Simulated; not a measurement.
# H₂ on a two-dimensional sheet of SiGe of the honeycomb type: a line through an energy map

One line of a two-coordinate grid on H₂ on a two-dimensional sheet of SiGe of the honeycomb type (8 atoms of substrate and one adsorbate in a 2 × 2 cell): distance H9-H10 is varied, at height of the H2 axis above the plane of Si1 = 1.09 Å.

Program: an electronic-structure code. Level of theory: DFT PBE+D3(BJ), scalar-relativistic, plane waves, PAW. These are calculated values, not measurements.

18 further runs of the same task are left out: 1 that didn't finish, 17 set aside as unsound or not needed. Runs told in other sessions of the task aren't counted.

**1. The starting structure**

It takes space group Cm (No. 8, monoclinic). The conventional cell has a = 13.582 Å, b = 7.841 Å, c = 18.588 Å, α = 90.00°, β = 90.00°, γ = 90.00°. Si (site symmetry m) is surrounded by 2 H at 1.14 Å. Around Si (site symmetry 1) lie 3 Ge at 2.34 Å. Si (site symmetry m) is surrounded by 3 Ge at 2.34 Å. Ge (site symmetry 1) has 3 Si at 2.34 Å and 1 H at 2.60 Å in its first shell of neighbours. Around Ge (site symmetry m) lie 3 Si at 2.34 Å. H (site symmetry 1) has 1 H at 0.65 Å and 1 Si at 1.14 Å in its first shell of neighbours.

As a file:

```
Si Ge H
1.0
     7.84130    0.00000    0.00000
    -3.92065    6.79077    0.00000
     0.00000    0.00000   18.58801
Si Ge H
4 4 2
Direct
  0.16667 0.33333 0.24683
  0.16667 0.83333 0.24683
  0.66667 0.33333 0.24683
  0.66667 0.83333 0.24683
  0.33333 0.16667 0.21519
  0.33333 0.66667 0.21519
  0.83333 0.16667 0.21519
  0.83333 0.66667 0.21519
  0.12522 0.33333 0.30547
  0.20811 0.33333 0.30547
```

This is the geometry of the first run shown, built on a cell relaxed beforehand with the same method.

**2. The scan**

Atoms count from 1 in the order of the input.

H2 lies flat over one site of a rigid substrate while its bond length and height are varied.

- distance H9-H10: 8 values from 0.650 to 2.650 Å
- height of the H2 axis above the plane of Si1: 9 values from 0.45 to 3.60 Å

Nothing else is relaxed. Points are written as (first, second).

**3. The run at (0.650 Å, 1.09 Å)**

The cell repeats along c, and a dipole correction in the vacuum removes the field between the copies.

File input.yaml:

```yaml
crystal:
  lattice:
    - [7.8413034533, -1.0e-10, 0.0]
    - [-3.9206517266, 6.7907679894, 0.0]
    - [0.0, 0.0, 18.5880094219]
  atoms:
    - { symbol: Si, position: [0.1666666667, 0.3333333333, 0.246826291] }
    - { symbol: Si, position: [0.1666666667, 0.8333333333, 0.246826291] }
    - { symbol: Si, position: [0.6666666667, 0.3333333333, 0.246826291] }
    - { symbol: Si, position: [0.6666666667, 0.8333333333, 0.246826291] }
    - { symbol: Ge, position: [0.3333333333, 0.1666666667, 0.2151924883] }
    - { symbol: Ge, position: [0.3333333333, 0.6666666667, 0.2151924883] }
    - { symbol: Ge, position: [0.8333333333, 0.1666666667, 0.2151924883] }
    - { symbol: Ge, position: [0.8333333333, 0.6666666667, 0.2151924883] }
    - { symbol: H, position: [0.1252194759, 0.3333333333, 0.305466244] }
    - { symbol: H, position: [0.2081138574, 0.3333333333, 0.305466244] }
basis:
  ecutwfc: 420
kpoints:
  mp_grid: { grid: [6, 6, 1] }
hamiltonian:
  xc: pbe
  pseudopotentials: { kind: paw, paw: { folder: soft_1 } }
  dispersion: d3bj
scf:
  occupations: { method: gaussian, width: 0.1 }
output:
  forces: true
  eigenvalues: true
efield:
  axis: 3
  dipole_correction: true
  ramp_width: 0.04
```

The run is started by

```
dft run input.yaml --threads 1 --pin off --max-ram 3072MiB --backend cpu --events-out ev --progress --plain --runs-dir out
```

The log of the run, cut to the lines that bear on the results:

```text
Warning: RAYON_NUM_THREADS=1 ignored (pool sized by the plan → 1); use --threads N
[...]
Pseudopotentials: kind: paw
Pseudopotential: Si, paw, valence charge 4, recommended cutoff 420 eV (normal), <dir>
Pseudopotential: Ge, paw, valence charge 14, recommended cutoff 420 eV (normal), <dir>
Pseudopotential: H, paw, valence charge 1, recommended cutoff 420 eV (normal), <dir>
Functional definition: PBE
[...]
Crystal: 10 atoms, lattice volume = 989.783 Å³
Basis set: ecut = 420 eV, 19293 PW (Γ), exchange–correlation on 108×108×250 points (8 copies of the dense FFT grid, shifted against one another)
Bands: 47, of which v1, the nominal top of the filled ones, is band 37 counted from 1 (36 counted from 0)
Symmetry: 2 space group operations
Space group: Cm (ITA 8), of the structure as read, at distance tolerance 1.0e-4 Å
k-points: 13 of 36 (time reversal used)
[...]
SCF iter   1: F=—  HF=-19746.484142 eV  |F-HF|=—  |Δ(HF+E_count)|=         —  Δρ=2.81e-2  dr2=6.71e0  ethr=3.10e-3  p=-0.000 e·Å  D=-1.44e-7 V/Å  ΔV_dip=0.00 eV  dr2_dipole=3.19e-3  V_vac-E_F(+/−)=5.78/5.78 eV  ⟨swp⟩=12.8  Hψ=3512  notcnv=0
[...]
SCF iter  10: F=-19744.361041 eV  HF=-19744.361041 eV  |F-HF|=7.54e-9  |Δ(HF+E_count)|=   6.90e-7  Δρ=1.68e-6  dr2=6.70e-8  ethr=1.35e-10  p=0.214 e·Å  D=3.90e-2 V/Å  ΔV_dip=-0.73 eV  dr2_dipole=1.49e-10  V_vac-E_F(+/−)=3.94/4.66 eV  ⟨swp⟩=19.1  Hψ=3811  notcnv=0
[...]
SCF converged after 10 iterations
Free energy (F): -19744.361041 eV
[...]
E sigma→0 (E₀):  -19744.361011 eV
Entropy (-TS):   -0.000061 eV (-0.006 meV/atom)
Fermi energy:    -2.204785 eV
Dipole field:    D = 0.039051 V/Å  (p = 0.213602 e·Å, saw-weighted, corrected)
Work function:   Φ+ = 3.9374 eV   Φ− = 4.6632 eV
Levels:          The Fermi level and band energies are counted from a zero that moves with the ramp; work functions are not
[...]
--- Forces (eV/Å), atoms counted from 1 ---
  atom   1  Si     0.00000000     0.31296829   -26.92502431
  atom   2  Si    -0.07890440    -0.19628352     0.19914829
  atom   3  Si     0.00000000     0.28920479     0.29807396
  atom   4  Si     0.07890440    -0.19628352     0.19914829
  atom   5  Ge     0.51228582    -0.33132558    -0.40188418
  atom   6  Ge     0.00000000     0.70627726    -0.30563382
  atom   7  Ge    -0.51228582    -0.33132558    -0.40188418
  atom   8  Ge    -0.00000000    -0.00549185    -0.09325128
[...]
--- Band table (eV; the first three rows and the last of 13) ---
[...]
```

It took 64 s on 1 thread of Arm Neoverse V2, shared host; peak memory 1 GiB.

From the log: gap on the mesh 0.41 eV (a mesh can miss band crossings, so it may be none); dipole along +c 0.214 e·Å per cell.

**4. Grid point (0.750 Å, 1.09 Å)**

Edit input.yaml of step 3 so:

```diff
@@ -14,4 +14,4 @@
     - { symbol: Ge, position: [0.8333333333, 0.6666666667, 0.2151924883] }
-    - { symbol: H, position: [0.1252194759, 0.3333333333, 0.305466244] }
-    - { symbol: H, position: [0.2081138574, 0.3333333333, 0.305466244] }
+    - { symbol: H, position: [0.118842985, 0.3333333333, 0.305466244] }
+    - { symbol: H, position: [0.2144903483, 0.3333333333, 0.305466244] }
 basis:
```

The run is started by

```
dft run input.yaml --threads 1 --pin off --max-ram 3072MiB --backend cpu --events-out ev --progress --plain --runs-dir out
```

The log of the run, cut to the lines that bear on the results:

```text
[...]
SCF converged after 11 iterations
Free energy (F): -19745.190048 eV
[...]
E sigma→0 (E₀):  -19745.189932 eV
Entropy (-TS):   -0.000233 eV (-0.023 meV/atom)
Fermi energy:    -2.237075 eV
Dipole field:    D = 0.034644 V/Å  (p = 0.189497 e·Å, saw-weighted, corrected)
Work function:   Φ+ = 4.0110 eV   Φ− = 4.6550 eV
Levels:          The Fermi level and band energies are counted from a zero that moves with the ramp; work functions are not
[...]
--- Forces (eV/Å), atoms counted from 1 ---
  atom   1  Si     0.00000000     0.39552052   -24.91273439
  atom   2  Si    -0.03589369    -0.22486742     0.19521560
  atom   3  Si     0.00000000     0.30605161     0.32532879
  atom   4  Si     0.03589369    -0.22486742     0.19521560
  atom   5  Ge     0.53465918    -0.35993829    -0.44645555
  atom   6  Ge     0.00000000     0.77240705    -0.30031047
  atom   7  Ge    -0.53465918    -0.35993829    -0.44645555
  atom   8  Ge    -0.00000000    -0.00914450    -0.09953418
[...]
--- Band table (eV; the first three rows and the last of 13) ---
[...]
```

It took 74 s on 1 thread of Arm Neoverse V2, shared host; peak memory 0.98 GiB.

This gives gap on the mesh 0.34 eV (a mesh can miss band crossings, so it may be none); dipole along +c 0.189 e·Å per cell.

**5. Grid point (0.919 Å, 1.09 Å)**

Edit input.yaml of step 4 so:

```diff
@@ -14,4 +14,4 @@
     - { symbol: Ge, position: [0.8333333333, 0.6666666667, 0.2151924883] }
-    - { symbol: H, position: [0.118842985, 0.3333333333, 0.305466244] }
-    - { symbol: H, position: [0.2144903483, 0.3333333333, 0.305466244] }
+    - { symbol: H, position: [0.1080667154, 0.3333333333, 0.305466244] }
+    - { symbol: H, position: [0.2252666179, 0.3333333333, 0.305466244] }
 basis:
```

The run is started by

```
dft run input.yaml --threads 1 --pin off --max-ram 3072MiB --backend cpu --events-out ev --progress --plain --runs-dir out
```

The log of the run, cut to the lines that bear on the results:

```text
Warning: RAYON_NUM_THREADS=1 ignored (pool sized by the plan → 1); use --threads N
[...]
Pseudopotentials: kind: paw
Pseudopotential: Si, paw, valence charge 4, recommended cutoff 420 eV (normal), <dir>
Pseudopotential: Ge, paw, valence charge 14, recommended cutoff 420 eV (normal), <dir>
Pseudopotential: H, paw, valence charge 1, recommended cutoff 420 eV (normal), <dir>
Functional definition: PBE
[...]
Crystal: 10 atoms, lattice volume = 989.783 Å³
Basis set: ecut = 420 eV, 19293 PW (Γ), exchange–correlation on 108×108×250 points (8 copies of the dense FFT grid, shifted against one another)
Bands: 47, of which v1, the nominal top of the filled ones, is band 37 counted from 1 (36 counted from 0)
Symmetry: 2 space group operations
Space group: Cm (ITA 8), of the structure as read, at distance tolerance 1.0e-4 Å
k-points: 13 of 36 (time reversal used)
[...]
SCF converged after 10 iterations
Free energy (F): -19746.208825 eV
[...]
E sigma→0 (E₀):  -19746.208076 eV
Entropy (-TS):   -0.001497 eV (-0.150 meV/atom)
Fermi energy:    -2.278994 eV
Dipole field:    D = 0.025933 V/Å  (p = 0.141851 e·Å, saw-weighted, corrected)
Work function:   Φ+ = 4.1333 eV   Φ− = 4.6153 eV
Levels:          The Fermi level and band energies are counted from a zero that moves with the ramp; work functions are not
[...]
--- Forces (eV/Å), atoms counted from 1 ---
  atom   1  Si     0.00000000     0.51016999   -20.64843302
  atom   2  Si     0.04630798    -0.26602968     0.17921457
  atom   3  Si     0.00000000     0.31499513     0.35442153
  atom   4  Si    -0.04630798    -0.26602968     0.17921457
  atom   5  Ge     0.56658255    -0.40565019    -0.51966839
  atom   6  Ge     0.00000000     0.86999912    -0.27674937
  atom   7  Ge    -0.56658255    -0.40565019    -0.51966839
  atom   8  Ge    -0.00000000    -0.01655422    -0.11041521
[...]
--- Band table (eV; the first three rows and the last of 13) ---
[...]
```

Run time: 48 s. Hardware: 1 thread of Arm Neoverse V2, shared host; peak memory 0.98 GiB.

From the log: work function 4.13 eV (top face), 4.62 eV (bottom face); gap on the mesh 0.24 eV, too small against the smearing to count; dipole along +c 0.142 e·Å per cell.

**6. Grid point (1.849 Å, 1.09 Å)**

Edit input.yaml of step 5 so:

```diff
@@ -14,4 +14,4 @@
     - { symbol: Ge, position: [0.8333333333, 0.6666666667, 0.2151924883] }
-    - { symbol: H, position: [0.1080667154, 0.3333333333, 0.305466244] }
-    - { symbol: H, position: [0.2252666179, 0.3333333333, 0.305466244] }
+    - { symbol: H, position: [0.0487653502, 0.3333333333, 0.305466244] }
+    - { symbol: H, position: [0.2845679831, 0.3333333333, 0.305466244] }
 basis:
```

The run is started by

```
dft run input.yaml --threads 1 --pin off --max-ram 3072MiB --backend cpu --events-out ev --progress --plain --runs-dir out
```

The log of the run, cut to the lines that bear on the results:

```text
[...]
SCF converged after 9 iterations
Free energy (F): -19749.870341 eV
[...]
E sigma→0 (E₀):  -19749.863856 eV
Entropy (-TS):   -0.012970 eV (-1.297 meV/atom)
Fermi energy:    -2.320295 eV
Dipole field:    D = -0.007104 V/Å  (p = -0.038858 e·Å, saw-weighted, corrected)
Work function:   Φ+ = 4.4758 eV   Φ− = 4.3437 eV
Levels:          The Fermi level and band energies are counted from a zero that moves with the ramp; work functions are not
[...]
--- Forces (eV/Å), atoms counted from 1 ---
  atom   1  Si     0.00000000     0.60906277    -2.11432009
  atom   2  Si     0.25788480    -0.34630201     0.10613927
  atom   3  Si     0.00000000     0.20477443     0.29604953
  atom   4  Si    -0.25788480    -0.34630201     0.10613927
  atom   5  Ge     0.58198055    -0.46851078    -0.71823264
  atom   6  Ge     0.00000000     0.94232517    -0.02923784
  atom   7  Ge    -0.58198055    -0.46851078    -0.71823264
  atom   8  Ge    -0.00000000    -0.04349480    -0.16579072
[...]
--- Band table (eV; the first three rows and the last of 13) ---
[...]
```

Wall time 46 s (1 thread of Arm Neoverse V2, shared host); peak memory 0.99 GiB.

From the log: work function 4.48 eV (top face), 4.34 eV (bottom face); dipole along +c -0.039 e·Å per cell.

**7. The run at (2.235 Å, 1.09 Å)**

Edit input.yaml of step 6 so:

```diff
@@ -14,4 +14,4 @@
     - { symbol: Ge, position: [0.8333333333, 0.6666666667, 0.2151924883] }
-    - { symbol: H, position: [0.0487653502, 0.3333333333, 0.305466244] }
-    - { symbol: H, position: [0.2845679831, 0.3333333333, 0.305466244] }
+    - { symbol: H, position: [0.0241520954, 0.3333333333, 0.305466244] }
+    - { symbol: H, position: [0.309181238, 0.3333333333, 0.305466244] }
 basis:
```

The run is started by

```
dft run input.yaml --threads 1 --pin off --max-ram 3072MiB --backend cpu --events-out ev --progress --plain --runs-dir out
```

The log of the run, cut to the lines that bear on the results:

```text
Warning: RAYON_NUM_THREADS=1 ignored (pool sized by the plan → 1); use --threads N
[...]
Pseudopotentials: kind: paw
Pseudopotential: Si, paw, valence charge 4, recommended cutoff 420 eV (normal), <dir>
Pseudopotential: Ge, paw, valence charge 14, recommended cutoff 420 eV (normal), <dir>
Pseudopotential: H, paw, valence charge 1, recommended cutoff 420 eV (normal), <dir>
Functional definition: PBE
[...]
Crystal: 10 atoms, lattice volume = 989.783 Å³
Basis set: ecut = 420 eV, 19293 PW (Γ), exchange–correlation on 108×108×250 points (8 copies of the dense FFT grid, shifted against one another)
Bands: 47, of which v1, the nominal top of the filled ones, is band 37 counted from 1 (36 counted from 0)
Symmetry: 2 space group operations
Space group: Cm (ITA 8), of the structure as read, at distance tolerance 1.0e-4 Å
k-points: 13 of 36 (time reversal used)
[...]
SCF converged after 9 iterations
Free energy (F): -19750.144844 eV
[...]
E sigma→0 (E₀):  -19750.139381 eV
Entropy (-TS):   -0.010927 eV (-1.093 meV/atom)
Fermi energy:    -2.291948 eV
Dipole field:    D = -0.011124 V/Å  (p = -0.060848 e·Å, saw-weighted, corrected)
Work function:   Φ+ = 4.4882 eV   Φ− = 4.2814 eV
Levels:          The Fermi level and band energies are counted from a zero that moves with the ramp; work functions are not
[...]
--- Forces (eV/Å), atoms counted from 1 ---
  atom   1  Si     0.00000000     0.62325306     0.41981342
  atom   2  Si     0.24745341    -0.40032972     0.13398824
  atom   3  Si     0.00000000     0.27036683     0.28791637
  atom   4  Si    -0.24745341    -0.40032972     0.13398824
  atom   5  Ge     0.49315606    -0.43516149    -0.71614993
  atom   6  Ge     0.00000000     0.90407095     0.01220182
  atom   7  Ge    -0.49315606    -0.43516149    -0.71614993
  atom   8  Ge    -0.00000000    -0.02664756    -0.18031398
[...]
--- Band table (eV; the first three rows and the last of 13) ---
[...]
```

Wall time 42 s (1 thread of Arm Neoverse V2, shared host); peak memory 0.99 GiB.

This gives work function 4.49 eV (top face), 4.28 eV (bottom face); dipole along +c -0.061 e·Å per cell.

**8. Point (2.650 Å, 1.09 Å)**

Edit input.yaml of step 7 so:

```diff
@@ -14,4 +14,4 @@
     - { symbol: Ge, position: [0.8333333333, 0.6666666667, 0.2151924883] }
-    - { symbol: H, position: [0.0241520954, 0.3333333333, 0.305466244] }
-    - { symbol: H, position: [0.309181238, 0.3333333333, 0.305466244] }
+    - { symbol: H, position: [-0.0023103418, 0.3333333333, 0.305466244] }
+    - { symbol: H, position: [0.3356436751, 0.3333333333, 0.305466244] }
 basis:
```

The run is started by

```
dft run input.yaml --threads 1 --pin off --max-ram 3072MiB --backend cpu --events-out ev --progress --plain --runs-dir out
```

The log of the run, cut to the lines that bear on the results:

```text
Warning: RAYON_NUM_THREADS=1 ignored (pool sized by the plan → 1); use --threads N
[...]
Pseudopotentials: kind: paw
Pseudopotential: Si, paw, valence charge 4, recommended cutoff 420 eV (normal), <dir>
Pseudopotential: Ge, paw, valence charge 14, recommended cutoff 420 eV (normal), <dir>
Pseudopotential: H, paw, valence charge 1, recommended cutoff 420 eV (normal), <dir>
Functional definition: PBE
[...]
Crystal: 10 atoms, lattice volume = 989.783 Å³
Basis set: ecut = 420 eV, 19293 PW (Γ), exchange–correlation on 108×108×250 points (8 copies of the dense FFT grid, shifted against one another)
Bands: 47, of which v1, the nominal top of the filled ones, is band 37 counted from 1 (36 counted from 0)
Symmetry: 2 space group operations
Space group: Cm (ITA 8), of the structure as read, at distance tolerance 1.0e-4 Å
k-points: 13 of 36 (time reversal used)
[...]
SCF converged after 9 iterations
Free energy (F): -19749.874200 eV
[...]
E sigma→0 (E₀):  -19749.868537 eV
Entropy (-TS):   -0.011326 eV (-1.133 meV/atom)
Fermi energy:    -2.278274 eV
Dipole field:    D = -0.013952 V/Å  (p = -0.076317 e·Å, saw-weighted, corrected)
Work function:   Φ+ = 4.5051 eV   Φ− = 4.2458 eV
Levels:          The Fermi level and band energies are counted from a zero that moves with the ramp; work functions are not
[...]
--- Forces (eV/Å), atoms counted from 1 ---
  atom   1  Si     0.00000000     0.66149156     1.20315868
  atom   2  Si     0.21651467    -0.46987412     0.18414957
  atom   3  Si     0.00000000     0.40895682     0.30125809
  atom   4  Si    -0.21651467    -0.46987412     0.18414957
  atom   5  Ge     0.36772159    -0.37229950    -0.64861580
  atom   6  Ge     0.00000000     0.85256382     0.02996572
  atom   7  Ge    -0.36772159    -0.37229950    -0.64861580
  atom   8  Ge    -0.00000000    -0.00224350    -0.19053107
[...]
--- Band table (eV; the first three rows and the last of 13) ---
[...]
```

It took 57 s on 1 thread of Arm Neoverse V2, shared host; peak memory 0.98 GiB.

Read from this run: work function 4.51 eV (top face), 4.25 eV (bottom face); dipole along +c -0.076 e·Å per cell.

**9. What came out**

```
distance H9-H10 (Å)  step  energy (eV)  slope (eV per Å)  band gap on the k-mesh (eV)  dipole moment (e·Å)
              0.650     3         5.78             −10.0                         0.41                 0.21
              0.750     4         4.95              −7.0                         0.34                 0.19
              0.919     5         3.94              −5.5                         0.24                 0.14
              1.181     –         2.57              −4.9                         0.07                 0.07
              1.495     –         1.20              −3.6                         0.00                 0.00
              1.849     6         0.27              −1.6                         0.00                −0.04
              2.235     7         0.00               0.1                         0.00                −0.06
              2.650     8         0.27               1.1                         0.00                −0.08
```

Energies count from the lowest point of the line. Rows without a step come from runs not printed here or follow by symmetry. Slopes come from the forces (and the stress, where the cell changes), not from differences of energies.

Of the points computed the energy is lowest at 2.235 Å. The highest point computed, at 0.650 Å, lies 5.78 eV above the lowest. The gap on the mesh reads zero on part of the line; semilocal functionals close small gaps early. This is one cut through a surface in two coordinates; the map's lowest point lies off it. The gap on the mesh closes on part of the grid. The runs have no spin polarisation; an open-shell atom or a torn bond's fragment regains its moment more than about 2.3 Å from its partners, so points where that holds lie too high, by up to some tenths of an eV; an intact closed-shell molecule is not affected. Where forces pass 15 eV/Å atoms stand far too close, the PAW spheres overlap strongly and those numbers are rough.
